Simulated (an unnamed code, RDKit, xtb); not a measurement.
# Isomers of C4H5BFN, a sample narrowed down

Which of a sample of isomers of C4H5BFN is the most stable in the gas at 298.15 K, and what are its properties? The sample is small against all isomers, and the most stable one of this formula need not be in it.

The funnel: GFN2-xTB relaxations, single points with a density functional, relaxations at r2SCAN-D4/def2-SVP, harmonic vibrations (at GFN2-xTB), and a last energy at a higher level. All values are calculated.

### 1 Possible bonding patterns

Isomers were taken from a list of plausible structures; this is a sample, not all of them. That gives 10 candidates.

```
label         SMILES     spin
 c055  NC1=CC(F)=CB1  singlet
 c082  NC1=C(F)C=CB1  singlet
 c084  NB1C=CC(F)=C1  singlet
 c207  NC1=C(F)BC=C1  singlet
 c280  NC1=CBC(F)=C1  singlet
 c290    NB1C=CC=C1F  singlet
 c402    NC1=CC=CB1F  singlet
 c580  NC1=CC=C(F)B1  singlet
 c659    NC1=CBC=C1F  singlet
 c667  NC1=CB(F)C=C1  singlet
```

Candidates are built by distance geometry, with a force field where one applies, in up to four conformers (letters a to d).

### 2 Search with GFN2-xTB

All 10 starts are relaxed the same way. One of them, c667a (taken from a list of positional isomers, embedded by distance geometry and UFF), in full:

File start.xyz:

```xyz
12
c667a
C     -0.024849     0.177905    -0.178950
C      0.766640    -0.714420    -0.790179
C      1.456203    -0.263188     1.608032
C      0.381249     0.382706     1.237249
B      1.861714    -1.117237     0.313950
F      3.132683    -1.720305     0.049504
N     -1.099464     0.773388    -0.812639
H     -1.688226     1.464344    -0.274604
H     -1.365671     0.538437    -1.781512
H      0.711365    -1.034111    -1.755562
H      1.963974    -0.217561     2.487733
H     -0.109467     1.096537     1.929187
```

On the command line:

```console
$ xtb start.xyz --gfn 2 --opt
```

The program printed, cut to the lines that bear on the results:

```text
* xtb version 6.7.1
[...]
          :  # basis functions                  33          :
[...]
          :  # electrons                        36          :
[...]
          :  Hamiltonian                  GFN2-xTB          :
[...]
          :  net charge                          0          :
          :  unpaired electrons                  0          :
[...]
   *** convergence criteria satisfied after 13 iterations ***
[...]
   *** GEOMETRY OPTIMIZATION CONVERGED AFTER 10 ITERATIONS ***
[...]
   *** convergence criteria satisfied after 3 iterations ***
[...]
         ::                     SUMMARY                     ::
         :::::::::::::::::::::::::::::::::::::::::::::::::::::
         :: total energy             -19.979578132441 Eh    ::
         :: gradient norm              0.000660778362 Eh/a0 ::
         :: HOMO-LUMO gap              1.820919923731 eV    ::
         ::.................................................::
         :: SCC energy               -20.248178606324 Eh    ::
         :: -> isotropic ES            0.046438200586 Eh    ::
         :: -> anisotropic ES          0.005372367528 Eh    ::
         :: -> anisotropic XC          0.006255589877 Eh    ::
         :: -> dispersion             -0.007465912615 Eh    ::
         :: repulsion energy           0.268600473883 Eh    ::
         :: add. restraining           0.000000000000 Eh    ::
         :: total charge               0.000000000000 e     ::
         :::::::::::::::::::::::::::::::::::::::::::::::::::::
[...]
        18        2.0000           -0.3497450              -9.5170 (HOMO)
        19                         -0.2828275              -7.6961 (LUMO)
[...]
     #   Z          covCN         q      C6AA      α(0)
     1   6 C        2.968     0.081    26.200     8.396
     2   6 C        2.846    -0.202    33.329     9.462
     3   6 C        2.847    -0.122    31.101     9.140
     4   6 C        2.957    -0.051    29.257     8.872
     5   5 B        2.625     0.368    16.476     6.862
     6   9 F        0.722    -0.270    11.998     4.090
     7   7 N        2.637    -0.233    26.107     7.588
     8   1 H        0.861     0.174     1.250     1.751
     9   1 H        0.860     0.175     1.245     1.748
    10   1 H        0.926     0.018     2.762     2.599
    11   1 H        0.926     0.035     2.510     2.478
    12   1 H        0.926     0.028     2.618     2.530
[...]
     #   Z sym  total        # sym  WBO       # sym  WBO       # sym  WBO
 ---------------------------------------------------------------------------
     1   6 C    3.958 --     2 C    1.601     7 N    1.240     4 C    1.005
     2   6 C    3.948 --     1 C    1.601     5 B    1.115    10 H    0.974
                             7 N    0.131
     3   6 C    3.958 --     4 C    1.923    11 H    0.974     5 B    0.939
     4   6 C    3.987 --     3 C    1.923     1 C    1.005    12 H    0.967
     5   5 B    3.325 --     2 C    1.115     6 F    1.076     3 C    0.939
     6   9 F    1.172 --     5 B    1.076
     7   7 N    3.386 --     1 C    1.240     8 H    0.951     9 H    0.950
                             2 C    0.131
     8   1 H    0.970 --     7 N    0.951
     9   1 H    0.969 --     7 N    0.950
    10   1 H    1.000 --     2 C    0.974
    11   1 H    0.998 --     3 C    0.974
[...]
molecular dipole:
                 x           y           z       tot (Debye)
 q only:       -1.257       0.844      -0.194
   full:       -1.469       1.035      -0.159       4.586
molecular quadrupole (traceless):
[...]
          | TOTAL ENERGY              -19.979578132441 Eh   |
          | GRADIENT NORM               0.000660778362 Eh/α |
          | HOMO-LUMO GAP               1.820919923731 eV   |
           -------------------------------------------------
[...]
```

### 3 The minima found

10 of the 10 relaxations converged. 10 distinct structures remain:

```
label  start   SMILES after     spin  energy (kcal/mol)
c667a  drawn  NC1=CB(F)C=C1  singlet                0.0
c402a  drawn    NC1=CC=CB1F  singlet                4.5
c084a  drawn  NB1C=CC(F)=C1  singlet               12.5
c290a  drawn    NB1C=CC=C1F  singlet               13.5
c659a  drawn    NC1=CBC=C1F  singlet               28.5
c280a  drawn  NC1=CBC(F)=C1  singlet               28.8
c055a  drawn  NC1=CC(F)=CB1  singlet               31.3
c207a  drawn  NC1=C(F)BC=C1  singlet               31.7
c580a  drawn  NC1=CC=C(F)B1  singlet               36.4
c082a  drawn  NC1=C(F)C=CB1  singlet               36.8
```

### 4 Single points on the low minima

A choice of the minima (the low ones first, few conformers of a pattern, up to a cap) and the lowest that fell apart get a single point at r2SCAN-D4/def2-SVP on the tight-binding geometry, and one at HF/STO-3G for comparison. The lowest singlets are also tried as triplets at the same geometry (label ending in t). The first, c667a:

File input.yaml:

```yaml
crystal:
  periodic: [false, false, false]
  atoms:
    - {symbol: C, position_ang: [-0.003086, 0.156480, -0.206478]}
    - {symbol: C, position_ang: [0.865996, -0.697405, -0.808292]}
    - {symbol: C, position_ang: [1.485386, -0.230628, 1.543888]}
    - {symbol: C, position_ang: [0.379861, 0.429623, 1.208298]}
    - {symbol: B, position_ang: [1.921836, -1.047207, 0.237335]}
    - {symbol: F, position_ang: [2.978706, -1.838173, 0.135331]}
    - {symbol: "N", position_ang: [-1.107215, 0.735139, -0.725008]}
    - {symbol: H, position_ang: [-1.653373, 1.378279, -0.181581]}
    - {symbol: H, position_ang: [-1.357995, 0.575402, -1.683967]}
    - {symbol: H, position_ang: [0.745827, -1.006725, -1.832264]}
    - {symbol: H, position_ang: [1.939934, -0.178331, 2.518838]}
    - {symbol: H, position_ang: [-0.209725, 1.090041, 1.826111]}
basis:
  gaussian: {orbitals: def2-SVP}
output: {orbitals: {seedname: orbitals}}
hamiltonian: {xc: {name: r2SCAN}, dispersion: d4}
scf: {lower_state_search: "off"}
```

On the command line:

```console
$ dft run input.yaml --threads 2 --pin off --max-ram 5220MiB --events-out events.jsonl --progress --plain --runs-dir runs
```

The program printed, cut to the lines that bear on the results:

```text
Warning: RAYON_NUM_THREADS=2 ignored (pool sized by the plan → 2); use --threads N
Functional definition: r2SCAN
  name "r2SCAN"
[...]
1396 factors; their error is unknown
[...]
mean field -9101.57728210 eV, -334.4767958463 hartree, gradient 4.6e-6 eV, S^2 0.000000; 0 other end points of the search recorded, 0 dependent functions left out
reference -9101.57729223 eV, -334.4767962189 hartree; 25, 25 occupied and 98, 98 virtual orbitals, 1396 factors
Total energy: -9101.64792320 eV, -334.4793918590 hartree
Checks for a lower state left out: stability, starts, cluster_reference, orbital_swaps, neighbouring_geometries, increment
```

It took 1.2 s on 2 threads of Intel Xeon 6975P-C (Granite Rapids), shared host.

Relative energies in kcal/mol, each column from its lowest structure that stays in one piece:

```
 label         SMILES     spin  GFN2-xTB  HF/STO-3G  r2SCAN-D4/def2-SVP
 c667a  NC1=CB(F)C=C1  singlet       0.0        0.0                 0.0
 c402a    NC1=CC=CB1F  singlet       4.5        5.4                 7.2
 c084a  NB1C=CC(F)=C1  singlet      12.5        1.2                15.4
 c290a    NB1C=CC=C1F  singlet      13.5        4.0                20.9
c402at    NC1=CC=CB1F  triplet         –          –                31.2
c667at  NC1=CB(F)C=C1  triplet         –          –                39.4
 c659a    NC1=CBC=C1F  singlet      28.5       42.1                47.6
 c055a  NC1=CC(F)=CB1  singlet      31.3       45.8                50.1
 c280a  NC1=CBC(F)=C1  singlet      28.8       42.6                50.2
 c207a  NC1=C(F)BC=C1  singlet      31.7       49.6                57.9
c084at  NB1C=CC(F)=C1  triplet         –          –                61.4
 c082a  NC1=C(F)C=CB1  singlet      36.8       54.8                62.7
 c580a  NC1=CC=C(F)B1  singlet      36.4       56.2                65.4
```

### 5 Refinement at r2SCAN-D4/def2-SVP

4 candidates are relaxed at r2SCAN-D4/def2-SVP (chosen among the lowest in one piece). The first, c667a:

Changes to input.yaml since step 4:

```diff
@@ -1 +1,4 @@
+basis:
+  gaussian:
+    orbitals: def2-SVP
 crystal:
@@ -15,6 +18,8 @@
     - {symbol: H, position_ang: [-0.209725, 1.090041, 1.826111]}
-basis:
-  gaussian: {orbitals: def2-SVP}
-output: {orbitals: {seedname: orbitals}}
-hamiltonian: {xc: {name: r2SCAN}, dispersion: d4}
-scf: {lower_state_search: "off"}
+hamiltonian:
+  xc: {name: r2SCAN}
+  dispersion: d4
+scf:
+  lower_state_search: "off"
+relax:
+  f_tol: 0.006
```

On the command line:

```console
$ dft run input.yaml --threads 2 --pin off --max-ram 5220MiB --events-out events.jsonl --progress --plain --runs-dir runs
```

The program printed, cut to the lines that bear on the results:

```text
Warning: RAYON_NUM_THREADS=2 ignored (pool sized by the plan → 2); use --threads N
[...]
Functional definition: r2SCAN
  name "r2SCAN"
[...]
1396 factors; their error is unknown
[...]
mean field -9101.57728028 eV, -334.4767957796 hartree, gradient 4.2e-6 eV, S^2 0.000000; 0 other end points of the search recorded, 0 dependent functions left out
[...]
reference -9101.57729042 eV, -334.4767961522 hartree; 25, 25 occupied and 98, 98 virtual orbitals, 1396 factors
relax step   1: F+E_penalty+E_count = -9101.64791124 eV  Δ(F+E_penalty+E_count) = +0.000e0 eV  max|allowed force component| = 5.779e-1 eV/Å  Δτ_max = 0.0000 Å  (19 SCF iters, accepted)
[...]
relax step   7: F+E_penalty+E_count = -9101.71183251 eV  Δ(F+E_penalty+E_count) = -1.818e-5 eV  max|allowed force component| = 6.041e-3 eV/Å  Δτ_max = 0.0018 Å  (22 SCF iters, accepted)
[...]
Atom 3 at     0.378437     0.434666     1.210636 Å, force    -0.000047     0.000447     0.000044 eV/Å
Atom 4 at     1.910257    -1.041517     0.232820 Å, force    -0.001007     0.000177    -0.001133 eV/Å
Atom 5 at     2.977182    -1.838102     0.149756 Å, force    -0.000405    -0.000083    -0.000367 eV/Å
Atom 6 at    -1.100038     0.748692    -0.722164 Å, force    -0.001378     0.001736    -0.000830 eV/Å
Atom 7 at    -1.653855     1.373502    -0.152079 Å, force     0.000366    -0.001625    -0.000238 eV/Å
Atom 8 at    -1.392667     0.593481    -1.678236 Å, force     0.000600    -0.000078     0.001153 eV/Å
Atom 9 at     0.770908    -1.040713    -1.881310 Å, force     0.000351     0.000185     0.000427 eV/Å
Atom 10 at     1.947095    -0.172660     2.551873 Å, force    -0.000097     0.000022     0.000374 eV/Å
Atom 11 at    -0.224422     1.107439     1.834007 Å, force    -0.000125     0.000424     0.000529 eV/Å
Dipole moment:    -0.791556     0.545820    -0.065822 e Å
Checks for a lower state left out: stability, starts, cluster_reference, orbital_swaps, neighbouring_geometries, increment
```

Run time: 12 s. Hardware: 2 threads of Intel Xeon 6975P-C (Granite Rapids), shared host.

Energy change by step (eV): 0.0000, -0.0591, -0.0635, -0.0636, -0.0639, -0.0639, -0.0639, -0.0640.

After the run. Bond lengths: C1–C2 1.375 Å, C1–C4 1.514 Å, C3–C4 1.343 Å, C2–B5 1.528 Å, C3–B5 1.611 Å, B5–F6 1.334 Å, C1–N7 1.350 Å, N7–H8 1.011 Å, N7–H9 1.012 Å, C2–H10 1.091 Å, C3–H11 1.093 Å, C4–H12 1.098 Å. Some angles: C1–C2–B5 104.3°, C2–C1–C4 112.8°, C2–C1–N7 129.4°, C4–C1–N7 117.8°, C1–C4–C3 111.0°, C4–C3–B5 104.5°, C2–B5–C3 107.4°, C2–B5–F6 128.6°, C3–B5–F6 124.0°, C1–C2–H10 123.4°.

### 6 After refinement

```
label     spin  r2SCAN-D4/def2-SVP (kcal/mol)  r2SCAN-D4/def2-SVP, relaxed (kcal/mol)  time
c667a  singlet                            0.0                                     0.0  12 s
c402a  singlet                            7.2                                     6.7  23 s
c084a  singlet                           15.4                                    15.4  11 s
c290a  singlet                           20.9                                    20.8  11 s
```

c667a: Bond lengths: C1–C2 1.375 Å, C1–C4 1.514 Å, C3–C4 1.343 Å, C2–B5 1.528 Å, C3–B5 1.611 Å, B5–F6 1.334 Å, C1–N7 1.350 Å, N7–H8 1.011 Å, N7–H9 1.012 Å, C2–H10 1.091 Å, C3–H11 1.093 Å, C4–H12 1.098 Å. Some angles: C1–C2–B5 104.3°, C2–C1–C4 112.8°, C2–C1–N7 129.4°, C4–C1–N7 117.8°, C1–C4–C3 111.0°, C4–C3–B5 104.5°, C2–B5–C3 107.4°, C2–B5–F6 128.6°, C3–B5–F6 124.0°, C1–C2–H10 123.4°.

c402a: Bond lengths: C1–C2 1.367 Å, C2–C3 1.476 Å, C3–C4 1.373 Å, C1–B5 1.629 Å, C4–B5 1.531 Å, B5–F6 1.332 Å, C1–N7 1.350 Å, N7–H8 1.013 Å, N7–H9 1.011 Å, C2–H10 1.093 Å, C3–H11 1.098 Å, C4–H12 1.090 Å. Some angles: C1–C2–C3 109.0°, C2–C1–B5 105.0°, C2–C1–N7 130.7°, B5–C1–N7 124.3°, C2–C3–C4 116.4°, C3–C4–B5 103.1°, C1–B5–C4 106.5°, C1–B5–F6 121.9°, C4–B5–F6 131.7°, C1–C2–H10 127.6°.

c084a: Bond lengths: C1–C2 1.349 Å, C2–C3 1.493 Å, C3–C4 1.348 Å, C1–B5 1.599 Å, C4–B5 1.573 Å, C3–F6 1.334 Å, B5–N7 1.394 Å, N7–H8 1.013 Å, N7–H9 1.013 Å, C1–H10 1.094 Å, C2–H11 1.095 Å, C4–H12 1.091 Å. Some angles: C1–C2–C3 110.2°, C2–C1–B5 105.3°, C2–C3–C4 115.4°, C2–C3–F6 117.7°, C4–C3–F6 126.9°, C3–C4–B5 103.0°, C1–B5–C4 106.1°, C1–B5–N7 126.1°, C4–B5–N7 127.8°, C1–C2–H11 128.5°.

c290a: Bond lengths: C1–C2 1.357 Å, C2–C3 1.497 Å, C3–C4 1.347 Å, C1–B5 1.574 Å, C4–B5 1.598 Å, C4–F6 1.341 Å, B5–N7 1.389 Å, N7–H8 1.013 Å, N7–H9 1.014 Å, C1–H10 1.093 Å, C2–H11 1.097 Å, C3–H12 1.093 Å. Some angles: C1–C2–C3 114.2°, C2–C1–B5 105.3°, C2–C3–C4 108.8°, C3–C4–B5 108.4°, C3–C4–F6 125.3°, B5–C4–F6 126.3°, C1–B5–C4 103.3°, C1–B5–N7 131.1°, C4–B5–N7 125.6°, C1–C2–H11 125.4°.

### 7 Vibrations and thermal terms

The lowest few in one piece go on as finalists. In this search the thermal terms come from GFN2-xTB at its own nearest minimum. The first, c667a:

File start.xyz:

```xyz
12
c667a
C      0.003663     0.148148    -0.228096
C      0.877224    -0.716885    -0.844600
C      1.492368    -0.229556     1.559605
C      0.378437     0.434666     1.210636
B      1.910257    -1.041517     0.232820
F      2.977182    -1.838102     0.149756
N     -1.100038     0.748692    -0.722164
H     -1.653855     1.373502    -0.152079
H     -1.392667     0.593481    -1.678236
H      0.770908    -1.040713    -1.881310
H      1.947095    -0.172660     2.551873
H     -0.224422     1.107439     1.834007
```

On the command line:

```console
$ xtb start.xyz --gfn 2 --ohess tight
```

The program printed, cut to the lines that bear on the results:

```text
* xtb version 6.7.1
[...]
          :  # basis functions                  33          :
[...]
          :  # electrons                        36          :
[...]
          :  Hamiltonian                  GFN2-xTB          :
[...]
          :  net charge                          0          :
          :  unpaired electrons                  0          :
[...]
   *** convergence criteria satisfied after 13 iterations ***
[...]
   *** GEOMETRY OPTIMIZATION CONVERGED AFTER 8 ITERATIONS ***
[...]
   *** convergence criteria satisfied after 3 iterations ***
[...]
         ::                     SUMMARY                     ::
         :::::::::::::::::::::::::::::::::::::::::::::::::::::
         :: total energy             -19.979575567076 Eh    ::
         :: gradient norm              0.000057628796 Eh/a0 ::
         :: HOMO-LUMO gap              1.821502843389 eV    ::
         ::.................................................::
         :: SCC energy               -20.248177824071 Eh    ::
         :: -> isotropic ES            0.046460012222 Eh    ::
         :: -> anisotropic ES          0.005370090703 Eh    ::
         :: -> anisotropic XC          0.006255849394 Eh    ::
         :: -> dispersion             -0.007465544013 Eh    ::
         :: repulsion energy           0.268602256995 Eh    ::
         :: add. restraining           0.000000000000 Eh    ::
         :: total charge              -0.000000000000 e     ::
         :::::::::::::::::::::::::::::::::::::::::::::::::::::
[...]
        18        2.0000           -0.3497452              -9.5171 (HOMO)
        19                         -0.2828061              -7.6955 (LUMO)
[...]
molecular dipole:
                 x           y           z       tot (Debye)
 q only:       -1.265       0.838      -0.192
   full:       -1.486       1.018      -0.152       4.594
molecular quadrupole (traceless):
[...]
          | TOTAL ENERGY              -19.979575567076 Eh   |
          | TOTAL ENTHALPY            -19.887525012007 Eh   |
          | TOTAL FREE ENERGY         -19.924858188317 Eh   |
          | GRADIENT NORM               0.000057693475 Eh/α |
[...]
```

### 8 Thermal terms of the finalists

As xtb prints them, at 298.15 K, with its own treatment of low modes:

```
label         SMILES     spin  lowest mode (cm⁻¹)  zero-point (kcal/mol)  G − E (kcal/mol)
c667a  NC1=CB(F)C=C1  singlet                170i                   53.2              34.3
c402a    NC1=CC=CB1F  singlet                237i                   52.9              34.0
c084a  NB1C=CC(F)=C1  singlet                 101                   54.0              35.0
c290a    NB1C=CC=C1F  singlet                 116                   54.0              35.0
```

c667a, c402a keep an imaginary mode, so the thermal terms were not taken at a true minimum.

### 9 Energies at the top level

Single points at CCSD(T)/def2-SVP + MP2/def2-TZVPP - MP2/def2-SVP on the refined geometries decide the order.

c667a, CCSD(T)/def2-SVP:

File input.yaml:

```yaml
crystal:
  periodic: [false, false, false]
  atoms:
    - {symbol: C, position_ang: [0.003663, 0.148148, -0.228096]}
    - {symbol: C, position_ang: [0.877224, -0.716885, -0.844600]}
    - {symbol: C, position_ang: [1.492368, -0.229556, 1.559605]}
    - {symbol: C, position_ang: [0.378437, 0.434666, 1.210636]}
    - {symbol: B, position_ang: [1.910257, -1.041517, 0.232820]}
    - {symbol: F, position_ang: [2.977182, -1.838102, 0.149756]}
    - {symbol: "N", position_ang: [-1.100038, 0.748692, -0.722164]}
    - {symbol: H, position_ang: [-1.653855, 1.373502, -0.152079]}
    - {symbol: H, position_ang: [-1.392667, 0.593481, -1.678236]}
    - {symbol: H, position_ang: [0.770908, -1.040713, -1.881310]}
    - {symbol: H, position_ang: [1.947095, -0.172660, 2.551873]}
    - {symbol: H, position_ang: [-0.224422, 1.107439, 1.834007]}
basis:
  gaussian: {orbitals: def2-SVP}
correlation: {method: ccsd_t, frozen_orbitals: {C: 1, H: 0, F: 1, B: 1, "N": 1}}
```

On the command line:

```console
$ dft run input.yaml --threads 2 --pin off --max-ram 5220MiB --events-out events.jsonl --progress --plain --runs-dir runs
```

The program printed, cut to the lines that bear on the results:

```text
Warning: RAYON_NUM_THREADS=2 ignored (pool sized by the plan → 2); use --threads N
Functional definition: HF
  name "HF"
[...]
1258 factors; integrals over basis functions are off by at most 1.1e-3 eV
[...]
mean field -9054.25698673 eV, -332.7378070666 hartree, gradient 8.4e-7 eV, S^2 0.000000; 0 other end points of the search recorded, 0 dependent functions left out; unrestricted orbitals would lower it
[...]
7 core orbitals not correlated: weight in the atoms' cores, before any rotation towards them, 1.000 or more for the frozen orbitals, at most 0.000 for the correlated occupied ones
reference -9054.25698673 eV, -332.7378070666 hartree; 18, 18 occupied and 98, 98 virtual orbitals, 1258 factors
second order -25.57613740 eV of doubles, -0.00000000 eV of singles
cycle   1  -25.94802692 eV  change   -3.7e-1 eV  update   1.2e-1
[...]
cycle  11  -26.77081792 eV  change    1.6e-5 eV  update   3.7e-5
perturbative correction -0.95889069 eV, -0.0352385829 hartree
Total energy: -9081.98669534 eV, -333.7568550622 hartree
```

It took 10 s on 2 threads of Intel Xeon 6975P-C (Granite Rapids), shared host; peak memory 0.88 GiB.

(Part 1 of 2 ends here.)
